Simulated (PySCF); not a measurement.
# VF5: core binding energies at several levels of theory, part 2 of 4

PySCF 2.14.0. Atoms count from 0. The steps go on from the part before.

**7. X-ray photoelectron lines: PBE, X2C**

Job settings and geometry (Å):

```
{"job": {"kind": "xps", "xc": "PBE"}, "charge": 0, "multiplicity": 1}
F     -1.616128     0.491066     0.293910
V      0.003875    -0.004485    -0.007431
F     -0.523123    -0.935217    -1.308923
F      0.451557     1.602158    -0.247558
F      0.083848    -0.683600     1.532729
F      1.624101    -0.499941    -0.307592
```

Level: delta-SCF UKS PBE, pcX-2 on the ionised atom, pcseg-1 elsewhere, spin-free X2C.

The log of the run:

```text
ground state, core basis on atom 0 (F), 132 functions
  cycle   1  E = -1447.16649548  |g| = 1.41e+00
  cycle   2  E = -1425.98382016  |g| = 7.88e+00
  cycle   3  E = -1446.61300373  |g| = 2.41e+00
  cycle   4  E = -1447.35562081  |g| = 9.82e-01
  cycle   5  E = -1447.51728510  |g| = 2.94e-01
  cycle   6  E = -1447.53033554  |g| = 1.32e-01
  cycle   7  E = -1447.53000651  |g| = 1.36e-01
  cycle   8  E = -1447.53322615  |g| = 3.36e-02
  cycle   9  E = -1447.53341926  |g| = 8.70e-03
  cycle  10  E = -1447.53342736  |g| = 5.95e-03
  cycle  11  E = -1447.53343455  |g| = 1.38e-03
  cycle  12  E = -1447.53343580  |g| = 1.82e-04
  E(ground) = -1447.53289432 Eh
hole in F 1s of atom 0
  cycle   1  E = -1421.17745867  |g| = 2.64e+00
  cycle   2  E = -1418.30125067  |g| = 3.92e+00
  cycle   3  E = -1420.22874342  |g| = 2.03e+00
  cycle   4  E = -1416.92053189  |g| = 4.14e+00
  cycle   5  E = -1416.50397022  |g| = 3.99e+00
  cycle   6  E = -1417.04345319  |g| = 3.88e+00
  cycle   7  E = -1412.28389641  |g| = 4.55e+00
  cycle   8  E = -1418.29268832  |g| = 3.53e+00
  cycle   9  E = -1420.73242226  |g| = 2.23e+00
  cycle  10  E = -1421.44625185  |g| = 1.50e+00
  cycle  11  E = -1421.62881605  |g| = 1.27e+00
  cycle  12  E = -1421.99628975  |g| = 6.40e-01
  cycle  13  E = -1422.08597047  |g| = 3.37e-01
  cycle  14  E = -1422.11494972  |g| = 1.97e-01
  cycle  15  E = -1422.12929155  |g| = 1.17e-02
  cycle  16  E = -1422.12931444  |g| = 7.19e-03
  cycle  17  E = -1422.12932855  |g| = 2.94e-03
  cycle  18  E = -1422.12933274  |g| = 1.07e-03
  cycle  19  E = -1422.12933296  |g| = 3.30e-04
  E(ion) = -1422.12834700 Eh   <S^2> = 0.7543   hole on atom = 1.000   binding energy = 691.293 eV
ground state, core basis on atom 2 (F), 132 functions
  cycle   1  E = -1447.52969253  |g| = 2.05e-01
  cycle   2  E = -1447.47642573  |g| = 5.44e-01
  cycle   3  E = -1447.52691446  |g| = 1.98e-01
  cycle   4  E = -1447.52746234  |g| = 1.88e-01
  cycle   5  E = -1447.53374146  |g| = 3.32e-02
  cycle   6  E = -1447.53388152  |g| = 1.87e-02
  cycle   7  E = -1447.53393984  |g| = 6.01e-03
  cycle   8  E = -1447.53394430  |g| = 3.40e-03
  cycle   9  E = -1447.53394720  |g| = 4.97e-04
  E(ground) = -1447.53335598 Eh
hole in F 1s of atom 2
  cycle   1  E = -1421.14943961  |g| = 2.64e+00
  cycle   2  E = -1419.92325325  |g| = 3.03e+00
  cycle   3  E = -1420.31809750  |g| = 1.86e+00
  cycle   4  E = -1418.80805433  |g| = 3.35e+00
  cycle   5  E = -1419.67268960  |g| = 2.95e+00
  cycle   6  E = -1420.23070253  |g| = 2.55e+00
  cycle   7  E = -1418.41189085  |g| = 3.60e+00
  cycle   8  E = -1416.88842945  |g| = 4.27e+00
  cycle   9  E = -1418.49634003  |g| = 3.49e+00
  cycle  10  E = -1418.52084124  |g| = 3.48e+00
  cycle  11  E = -1418.51743985  |g| = 3.48e+00
  cycle  12  E = -1417.98540155  |g| = 3.71e+00
  cycle  13  E = -1418.12825235  |g| = 3.65e+00
  cycle  14  E = -1422.07296413  |g| = 2.52e-01
  cycle  15  E = -1422.06257014  |g| = 2.98e-01
  cycle  16  E = -1422.09322196  |g| = 1.07e-01
  cycle  17  E = -1422.09538233  |g| = 7.68e-02
  cycle  18  E = -1422.09745897  |g| = 1.55e-02
  cycle  19  E = -1422.09754604  |g| = 3.22e-03
  cycle  20  E = -1422.09754663  |g| = 2.23e-03
  cycle  21  E = -1422.09754995  |g| = 5.53e-04
  cycle  22  E = -1422.09754887  |g| = 2.02e-05
  E(ion) = -1422.09657346 Eh   <S^2> = 0.7544   hole on atom = 1.000   binding energy = 692.170 eV
ground state, core basis on atom 5 (F), 132 functions
  cycle   1  E = -1447.52936081  |g| = 2.03e-01
  cycle   2  E = -1447.48464812  |g| = 5.10e-01
  cycle   3  E = -1447.52882458  |g| = 1.56e-01
  cycle   4  E = -1447.52676265  |g| = 1.85e-01
  cycle   5  E = -1447.53277386  |g| = 5.62e-02
  cycle   6  E = -1447.53330225  |g| = 1.12e-02
  cycle   7  E = -1447.53331672  |g| = 5.95e-03
  cycle   8  E = -1447.53332465  |g| = 2.15e-03
  cycle   9  E = -1447.53332381  |g| = 6.40e-04
  cycle  10  E = -1447.53332467  |g| = 8.24e-05
  E(ground) = -1447.53289620 Eh
hole in F 1s of atom 5
  cycle   1  E = -1421.17732048  |g| = 2.64e+00
  cycle   2  E = -1418.31262123  |g| = 3.92e+00
  cycle   3  E = -1420.23030632  |g| = 2.03e+00
  cycle   4  E = -1416.93353238  |g| = 4.13e+00
  cycle   5  E = -1416.50564715  |g| = 4.00e+00
  cycle   6  E = -1417.03127288  |g| = 3.89e+00
  cycle   7  E = -1412.29443302  |g| = 4.55e+00
  cycle   8  E = -1418.25996546  |g| = 3.54e+00
  cycle   9  E = -1420.67980425  |g| = 2.27e+00
  cycle  10  E = -1421.43019210  |g| = 1.52e+00
  cycle  11  E = -1421.56812104  |g| = 1.35e+00
  cycle  12  E = -1421.98905909  |g| = 6.57e-01
  cycle  13  E = -1422.06516084  |g| = 4.18e-01
  cycle  14  E = -1422.11311148  |g| = 2.09e-01
  cycle  15  E = -1422.12913861  |g| = 1.74e-02
  cycle  16  E = -1422.12922675  |g| = 6.32e-03
  cycle  17  E = -1422.12923980  |g| = 3.08e-03
  cycle  18  E = -1422.12924356  |g| = 6.58e-04
  cycle  19  E = -1422.12924283  |g| = 3.07e-04
  E(ion) = -1422.12844234 Eh   <S^2> = 0.7543   hole on atom = 1.000   binding energy = 691.290 eV
```

Run time: 17 s. Hardware: 1 thread of Arm Neoverse N1, shared host; peak memory 0.5 GiB.

The holes in one table. −ε is the ground-state orbital energy:

| hole | stands for | environment | ΔSCF (eV) | −ε (eV) | ⟨S²⟩ |
| --- | --- | --- | --- | --- | --- |
| F1s on F0 | F0 | fluorine bonded to V | 691.29 | 661.5 | 0.754 |
| F1s on F2 | F2, F3, F4 | fluorine bonded to V | 692.17 | 662.3 | 0.754 |
| F1s on F5 | F5 | fluorine bonded to V | 691.29 | 661.5 | 0.754 |

Each hole run stands for the others of its class of like atoms.

**8. Core-electron binding energies: TPSS, X2C**

The job, as its differences from that of step 7:

```diff
@@ -1,2 +1,2 @@
-{"job": {"kind": "xps", "xc": "PBE"}, "charge": 0, "multiplicity": 1}
+{"job": {"kind": "xps", "xc": "TPSS"}, "charge": 0, "multiplicity": 1}
 F     -1.616128     0.491066     0.293910
```

With the program's defaults for keys left out, this is: delta-SCF UKS TPSS, pcX-2 on the ionised atom, pcseg-1 elsewhere, spin-free X2C.

The log of the run:

```text
ground state, core basis on atom 0 (F), 132 functions
  cycle   1  E = -1447.87157033  |g| = 1.48e+00
  cycle   2  E = -1426.43365409  |g| = 7.83e+00
  cycle   3  E = -1447.37242012  |g| = 2.39e+00
  cycle   4  E = -1448.10700461  |g| = 9.67e-01
  cycle   5  E = -1448.26583618  |g| = 2.80e-01
  cycle   6  E = -1448.27846728  |g| = 1.11e-01
  cycle   7  E = -1448.27778853  |g| = 1.24e-01
  cycle   8  E = -1448.28057272  |g| = 2.61e-02
  cycle   9  E = -1448.28069381  |g| = 7.04e-03
  cycle  10  E = -1448.28069864  |g| = 4.42e-03
  cycle  11  E = -1448.28070303  |g| = 1.03e-03
  cycle  12  E = -1448.28070344  |g| = 1.60e-04
  E(ground) = -1448.27776244 Eh
hole in F 1s of atom 0
  cycle   1  E = -1421.88662065  |g| = 2.64e+00
  cycle   2  E = -1419.31041354  |g| = 3.78e+00
  cycle   3  E = -1421.02707721  |g| = 1.97e+00
  cycle   4  E = -1417.96753165  |g| = 4.02e+00
  cycle   5  E = -1417.24431821  |g| = 3.99e+00
  cycle   6  E = -1417.63018216  |g| = 3.91e+00
  cycle   7  E = -1413.32467581  |g| = 4.54e+00
  cycle   8  E = -1418.71546274  |g| = 3.64e+00
  cycle   9  E = -1419.48031906  |g| = 3.36e+00
  cycle  10  E = -1420.25366724  |g| = 3.06e+00
  cycle  11  E = -1419.62780226  |g| = 3.39e+00
  cycle  12  E = -1419.91315747  |g| = 3.26e+00
  cycle  13  E = -1418.44425997  |g| = 3.93e+00
  cycle  14  E = -1422.12225715  |g| = 1.33e+00
  cycle  15  E = -1421.56962319  |g| = 2.09e+00
  cycle  16  E = -1422.80847109  |g| = 2.83e-01
  cycle  17  E = -1422.83219775  |g| = 1.14e-01
  cycle  18  E = -1422.83515983  |g| = 6.42e-02
  cycle  19  E = -1422.83626052  |g| = 3.85e-02
  cycle  20  E = -1422.83679886  |g| = 6.07e-03
  cycle  21  E = -1422.83680890  |g| = 3.31e-03
  cycle  22  E = -1422.83681234  |g| = 9.91e-04
  cycle  23  E = -1422.83681349  |g| = 4.95e-04
  E(ion) = -1422.83323077 Eh   <S^2> = 0.7547   hole on atom = 1.000   binding energy = 692.381 eV
ground state, core basis on atom 2 (F), 132 functions
  cycle   1  E = -1448.27657704  |g| = 8.73e-01
  cycle   2  E = -1448.22152364  |g| = 5.53e-01
  cycle   3  E = -1446.05442686  |g| = 3.91e+00
  cycle   4  E = -1448.22123819  |g| = 5.88e-01
  cycle   5  E = -1448.25390478  |g| = 3.90e-01
  cycle   6  E = -1448.28053181  |g| = 6.89e-02
  cycle   7  E = -1448.28107038  |g| = 4.43e-02
  cycle   8  E = -1448.28144749  |g| = 7.27e-03
  cycle   9  E = -1448.28145747  |g| = 2.30e-03
  cycle  10  E = -1448.28145837  |g| = 1.49e-03
  cycle  11  E = -1448.28145663  |g| = 2.90e-04
  E(ground) = -1448.27845806 Eh
hole in F 1s of atom 2
  cycle   1  E = -1421.85896012  |g| = 2.63e+00
  cycle   2  E = -1420.77083783  |g| = 2.94e+00
  cycle   3  E = -1421.11484751  |g| = 1.81e+00
  cycle   4  E = -1419.62144512  |g| = 3.30e+00
  cycle   5  E = -1420.54291144  |g| = 2.85e+00
  cycle   6  E = -1420.98411483  |g| = 2.51e+00
  cycle   7  E = -1419.73247096  |g| = 3.30e+00
  cycle   8  E = -1418.95993364  |g| = 3.72e+00
  cycle   9  E = -1419.81897138  |g| = 3.21e+00
  cycle  10  E = -1419.87423960  |g| = 3.18e+00
  cycle  11  E = -1419.88330923  |g| = 3.17e+00
  cycle  12  E = -1419.69021908  |g| = 3.26e+00
  cycle  13  E = -1419.63589775  |g| = 3.28e+00
  cycle  14  E = -1422.77253720  |g| = 3.19e-01
  cycle  15  E = -1422.79305523  |g| = 1.88e-01
  cycle  16  E = -1422.80504195  |g| = 3.95e-02
  cycle  17  E = -1422.80545363  |g| = 2.04e-02
  cycle  18  E = -1422.80560293  |g| = 4.46e-03
  cycle  19  E = -1422.80560798  |g| = 1.33e-03
  cycle  20  E = -1422.80560865  |g| = 2.23e-04
  E(ion) = -1422.80201516 Eh   <S^2> = 0.7547   hole on atom = 1.000   binding energy = 693.249 eV
ground state, core basis on atom 5 (F), 132 functions
  cycle   1  E = -1448.27605294  |g| = 8.71e-01
  cycle   2  E = -1448.22925986  |g| = 5.21e-01
  cycle   3  E = -1447.43854890  |g| = 2.34e+00
  cycle   4  E = -1448.24276583  |g| = 4.53e-01
  cycle   5  E = -1448.25889548  |g| = 3.56e-01
  cycle   6  E = -1448.27833578  |g| = 1.09e-01
  cycle   7  E = -1448.28022586  |g| = 4.24e-02
  cycle   8  E = -1448.28051298  |g| = 1.80e-02
  cycle   9  E = -1448.28057397  |g| = 5.30e-03
  cycle  10  E = -1448.28057768  |g| = 1.73e-03
  cycle  11  E = -1448.28057742  |g| = 2.34e-04
  E(ground) = -1448.27776374 Eh
hole in F 1s of atom 5
  cycle   1  E = -1421.88648051  |g| = 2.64e+00
  cycle   2  E = -1419.31918748  |g| = 3.78e+00
  cycle   3  E = -1421.02807987  |g| = 1.97e+00
  cycle   4  E = -1417.97863096  |g| = 4.02e+00
  cycle   5  E = -1417.24665919  |g| = 3.99e+00
  cycle   6  E = -1417.62180027  |g| = 3.92e+00
  cycle   7  E = -1413.33231419  |g| = 4.54e+00
  cycle   8  E = -1418.67957806  |g| = 3.65e+00
  cycle   9  E = -1419.39066739  |g| = 3.40e+00
  cycle  10  E = -1420.24685801  |g| = 3.07e+00
  cycle  11  E = -1419.49560732  |g| = 3.45e+00
  cycle  12  E = -1420.12278607  |g| = 3.15e+00
  cycle  13  E = -1418.50589082  |g| = 3.89e+00
  cycle  14  E = -1422.14177386  |g| = 1.30e+00
  cycle  15  E = -1422.49500445  |g| = 1.00e+00
  cycle  16  E = -1422.73759103  |g| = 5.31e-01
  cycle  17  E = -1422.82386015  |g| = 1.87e-01
  cycle  18  E = -1422.83593350  |g| = 4.46e-02
  cycle  19  E = -1422.83657023  |g| = 1.84e-02
  cycle  20  E = -1422.83668954  |g| = 3.25e-03
  cycle  21  E = -1422.83669268  |g| = 6.70e-04
  cycle  22  E = -1422.83669433  |g| = 4.15e-04
  E(ion) = -1422.83331227 Eh   <S^2> = 0.7547   hole on atom = 1.000   binding energy = 692.379 eV
```

Wall time 30 s (1 thread of Arm Neoverse N1, shared host); peak memory 0.5 GiB.

Binding energies by hole, beside the orbital energy of the ground state; the difference holds orbital relaxation and, for a density functional, its self-interaction error:

```
     hole  stands for           environment  ΔSCF (eV)  −ε (eV)   ⟨S²⟩
F1s on F0          F0  fluorine bonded to V     692.38    665.7  0.755
F1s on F2  F2, F3, F4  fluorine bonded to V     693.25    666.5  0.755
F1s on F5          F5  fluorine bonded to V     692.38    665.7  0.755
```

Each hole run stands for the others of its class of like atoms.

**9. Core holes by ΔSCF: HF, X2C**

The job, as its differences from that of step 8:

```diff
@@ -1,2 +1,2 @@
-{"job": {"kind": "xps", "xc": "TPSS"}, "charge": 0, "multiplicity": 1}
+{"job": {"kind": "xps", "xc": "HF"}, "charge": 0, "multiplicity": 1}
 F     -1.616128     0.491066     0.293910
```

Method: delta-SCF UKS HF, pcX-2 on the ionised atom, pcseg-1 elsewhere, spin-free X2C.

The log of the run:

```text
ground state, core basis on atom 0 (F), 132 functions
  cycle   1  E = -1444.15027651  |g| = 1.59e+00
  cycle   2  E = -1441.16305510  |g| = 4.85e+00
  cycle   3  E = -1444.72027821  |g| = 2.77e-01
  cycle   4  E = -1444.73256738  |g| = 8.16e-02
  cycle   5  E = -1444.73436625  |g| = 3.24e-02
  cycle   6  E = -1444.73485571  |g| = 1.58e-02
  cycle   7  E = -1444.73513265  |g| = 5.67e-03
  cycle   8  E = -1444.73516846  |g| = 1.97e-03
  cycle   9  E = -1444.73516995  |g| = 7.98e-04
  cycle  10  E = -1444.73517014  |g| = 1.32e-04
  E(ground) = -1444.73517014 Eh
hole in F 1s of atom 0
  cycle   1  E = -1418.36471642  |g| = 2.58e+00
  cycle   2  E = -1419.02917017  |g| = 1.24e+00
  cycle   3  E = -1419.27723823  |g| = 1.99e-01
  cycle   4  E = -1419.27148140  |g| = 2.37e-01
  cycle   5  E = -1419.29161909  |g| = 1.78e-02
  cycle   6  E = -1419.29179388  |g| = 1.14e-02
  cycle   7  E = -1419.29186838  |g| = 3.96e-03
  cycle   8  E = -1419.29188704  |g| = 1.59e-03
  cycle   9  E = -1419.29189311  |g| = 1.12e-03
  cycle  10  E = -1419.29189824  |g| = 8.05e-04
  cycle  11  E = -1419.29190219  |g| = 5.93e-04
  cycle  12  E = -1419.29190448  |g| = 4.76e-04
  E(ion) = -1419.29190448 Eh   <S^2> = 0.7617   hole on atom = 1.000   binding energy = 692.347 eV
ground state, core basis on atom 2 (F), 132 functions
  cycle   1  E = -1444.73552415  |g| = 9.55e-02
  cycle   2  E = -1444.73578120  |g| = 8.27e-02
  cycle   3  E = -1444.73688463  |g| = 1.36e-02
  cycle   4  E = -1444.73691084  |g| = 8.14e-03
  cycle   5  E = -1444.73692316  |g| = 9.68e-04
  cycle   6  E = -1444.73692372  |g| = 5.42e-04
  cycle   7  E = -1444.73692393  |g| = 2.69e-04
  E(ground) = -1444.73692393 Eh
hole in F 1s of atom 2
  cycle   1  E = -1418.32041523  |g| = 2.58e+00
  cycle   2  E = -1418.99514630  |g| = 1.23e+00
  cycle   3  E = -1419.24366661  |g| = 1.61e-01
  cycle   4  E = -1419.23840171  |g| = 2.04e-01
  cycle   5  E = -1419.25339408  |g| = 1.70e-02
  cycle   6  E = -1419.25369819  |g| = 8.78e-03
  cycle   7  E = -1419.25379817  |g| = 4.45e-03
  cycle   8  E = -1419.25382828  |g| = 2.16e-03
  cycle   9  E = -1419.25384125  |g| = 1.24e-03
  cycle  10  E = -1419.25384631  |g| = 4.86e-04
  E(ion) = -1419.25384631 Eh   <S^2> = 0.7612   hole on atom = 1.000   binding energy = 693.430 eV
ground state, core basis on atom 5 (F), 132 functions
  cycle   1  E = -1444.73366486  |g| = 9.93e-02
  cycle   2  E = -1444.73385311  |g| = 8.90e-02
  cycle   3  E = -1444.73513005  |g| = 1.41e-02
  cycle   4  E = -1444.73515930  |g| = 7.96e-03
  cycle   5  E = -1444.73517115  |g| = 8.75e-04
  cycle   6  E = -1444.73517158  |g| = 4.31e-04
  E(ground) = -1444.73517158 Eh
hole in F 1s of atom 5
  cycle   1  E = -1418.36484796  |g| = 2.58e+00
  cycle   2  E = -1419.02935695  |g| = 1.24e+00
  cycle   3  E = -1419.27739679  |g| = 1.99e-01
  cycle   4  E = -1419.27163957  |g| = 2.36e-01
  cycle   5  E = -1419.29173286  |g| = 1.78e-02
  cycle   6  E = -1419.29190701  |g| = 1.14e-02
  cycle   7  E = -1419.29198111  |g| = 3.95e-03
  cycle   8  E = -1419.29199961  |g| = 1.58e-03
  cycle   9  E = -1419.29200562  |g| = 1.12e-03
  cycle  10  E = -1419.29201071  |g| = 8.02e-04
  cycle  11  E = -1419.29201464  |g| = 5.90e-04
  cycle  12  E = -1419.29201691  |g| = 4.72e-04
  E(ion) = -1419.29201691 Eh   <S^2> = 0.7617   hole on atom = 1.000   binding energy = 692.344 eV
```

It took 24 s on 1 thread of Arm Neoverse N1, shared host; peak memory 0.5 GiB.

Binding energies by hole, beside the orbital energy of the ground state; the difference holds orbital relaxation and, for a density functional, its self-interaction error:

```
     hole  stands for           environment  ΔSCF (eV)  −ε (eV)   ⟨S²⟩
F1s on F0          F0  fluorine bonded to V     692.35    717.6  0.762
F1s on F2  F2, F3, F4  fluorine bonded to V     693.43    718.8  0.761
F1s on F5          F5  fluorine bonded to V     692.34    717.6  0.762
```

Each hole run stands for the others of its class of like atoms.

**10. Core-electron binding energies: CAM-B3LYP, X2C**

The job, as its differences from that of step 9:

```diff
@@ -1,2 +1,2 @@
-{"job": {"kind": "xps", "xc": "HF"}, "charge": 0, "multiplicity": 1}
+{"job": {"kind": "xps", "xc": "CAM-B3LYP"}, "charge": 0, "multiplicity": 1}
 F     -1.616128     0.491066     0.293910
```

Level: delta-SCF UKS CAM-B3LYP, pcX-2 on the ionised atom, pcseg-1 elsewhere, spin-free X2C.

The log of the run:

```text
ground state, core basis on atom 0 (F), 132 functions
  cycle   1  E = -1447.44119063  |g| = 1.68e+00
  cycle   2  E = -1433.14058802  |g| = 8.06e+00
  cycle   3  E = -1447.95647037  |g| = 8.41e-01
  cycle   4  E = -1448.00998553  |g| = 6.34e-01
  cycle   5  E = -1448.06015289  |g| = 2.34e-01
  cycle   6  E = -1448.06725160  |g| = 1.34e-01
  cycle   7  E = -1448.06942143  |g| = 7.72e-02
  cycle   8  E = -1448.07042887  |g| = 9.29e-03
  cycle   9  E = -1448.07044516  |g| = 1.13e-03
  cycle  10  E = -1448.07044603  |g| = 4.62e-04
  E(ground) = -1448.07055322 Eh
hole in F 1s of atom 0
  cycle   1  E = -1421.67767847  |g| = 2.62e+00
  cycle   2  E = -1421.73779425  |g| = 2.11e+00
  cycle   3  E = -1422.30556951  |g| = 8.99e-01
  cycle   4  E = -1422.23567997  |g| = 1.13e+00
  cycle   5  E = -1422.61028438  |g| = 1.76e-01
  cycle   6  E = -1422.61464099  |g| = 1.25e-01
  cycle   7  E = -1422.61982923  |g| = 2.26e-02
  cycle   8  E = -1422.62003604  |g| = 1.55e-03
  cycle   9  E = -1422.62003938  |g| = 1.23e-03
  cycle  10  E = -1422.62004055  |g| = 3.34e-04
  E(ion) = -1422.61982717 Eh   <S^2> = 0.7547   hole on atom = 1.000   binding energy = 692.550 eV
ground state, core basis on atom 2 (F), 132 functions
  cycle   1  E = -1448.06986367  |g| = 1.23e-01
  cycle   2  E = -1448.06578781  |g| = 1.78e-01
  cycle   3  E = -1448.07048867  |g| = 6.14e-02
  cycle   4  E = -1448.07080643  |g| = 4.59e-02
  cycle   5  E = -1448.07115787  |g| = 2.91e-03
  cycle   6  E = -1448.07115723  |g| = 1.21e-03
  cycle   7  E = -1448.07115773  |g| = 1.81e-04
  E(ground) = -1448.07101234 Eh
hole in F 1s of atom 2
  cycle   1  E = -1421.64484399  |g| = 2.62e+00
  cycle   2  E = -1421.76690176  |g| = 2.05e+00
  cycle   3  E = -1422.33151259  |g| = 8.12e-01
  cycle   4  E = -1422.17082983  |g| = 1.17e+00
  cycle   5  E = -1422.57778706  |g| = 1.59e-01
  cycle   6  E = -1422.58334190  |g| = 8.03e-02
  cycle   7  E = -1422.58547774  |g| = 2.07e-02
  cycle   8  E = -1422.58564503  |g| = 1.88e-03
  cycle   9  E = -1422.58564821  |g| = 7.65e-04
  cycle  10  E = -1422.58564836  |g| = 2.08e-04
  E(ion) = -1422.58521824 Eh   <S^2> = 0.7548   hole on atom = 1.000   binding energy = 693.504 eV
ground state, core basis on atom 5 (F), 132 functions
  cycle   1  E = -1448.06908808  |g| = 1.26e-01
  cycle   2  E = -1448.06522563  |g| = 1.78e-01
  cycle   3  E = -1448.06987915  |g| = 5.72e-02
  cycle   4  E = -1448.07007091  |g| = 4.74e-02
  cycle   5  E = -1448.07046017  |g| = 2.86e-03
  cycle   6  E = -1448.07045892  |g| = 1.26e-03
  cycle   7  E = -1448.07046147  |g| = 2.15e-04
  E(ground) = -1448.07054919 Eh
hole in F 1s of atom 5
  cycle   1  E = -1421.67761685  |g| = 2.62e+00
  cycle   2  E = -1421.73871023  |g| = 2.11e+00
  cycle   3  E = -1422.30693297  |g| = 8.97e-01
  cycle   4  E = -1422.23509553  |g| = 1.13e+00
  cycle   5  E = -1422.61047609  |g| = 1.75e-01
  cycle   6  E = -1422.61482120  |g| = 1.25e-01
  cycle   7  E = -1422.61997969  |g| = 2.25e-02
  cycle   8  E = -1422.62018809  |g| = 1.54e-03
  cycle   9  E = -1422.62019027  |g| = 1.22e-03
  cycle  10  E = -1422.62019136  |g| = 2.84e-04
  E(ion) = -1422.61993493 Eh   <S^2> = 0.7547   hole on atom = 1.000   binding energy = 692.546 eV
```

It took 42 s on 1 thread of Arm Neoverse N1, shared host; peak memory 0.6 GiB.

The holes in one table. −ε is the ground-state orbital energy:

```csv
hole,stands for,environment,ΔSCF (eV),−ε (eV),⟨S²⟩
F1s on F0,F0,fluorine bonded to V,692.55,675.3,0.755
F1s on F2,"F2, F3, F4",fluorine bonded to V,693.50,676.2,0.755
F1s on F5,F5,fluorine bonded to V,692.55,675.3,0.755
```

Each hole run stands for the others of its class of like atoms.

(Part 2 of 4 ends here.)
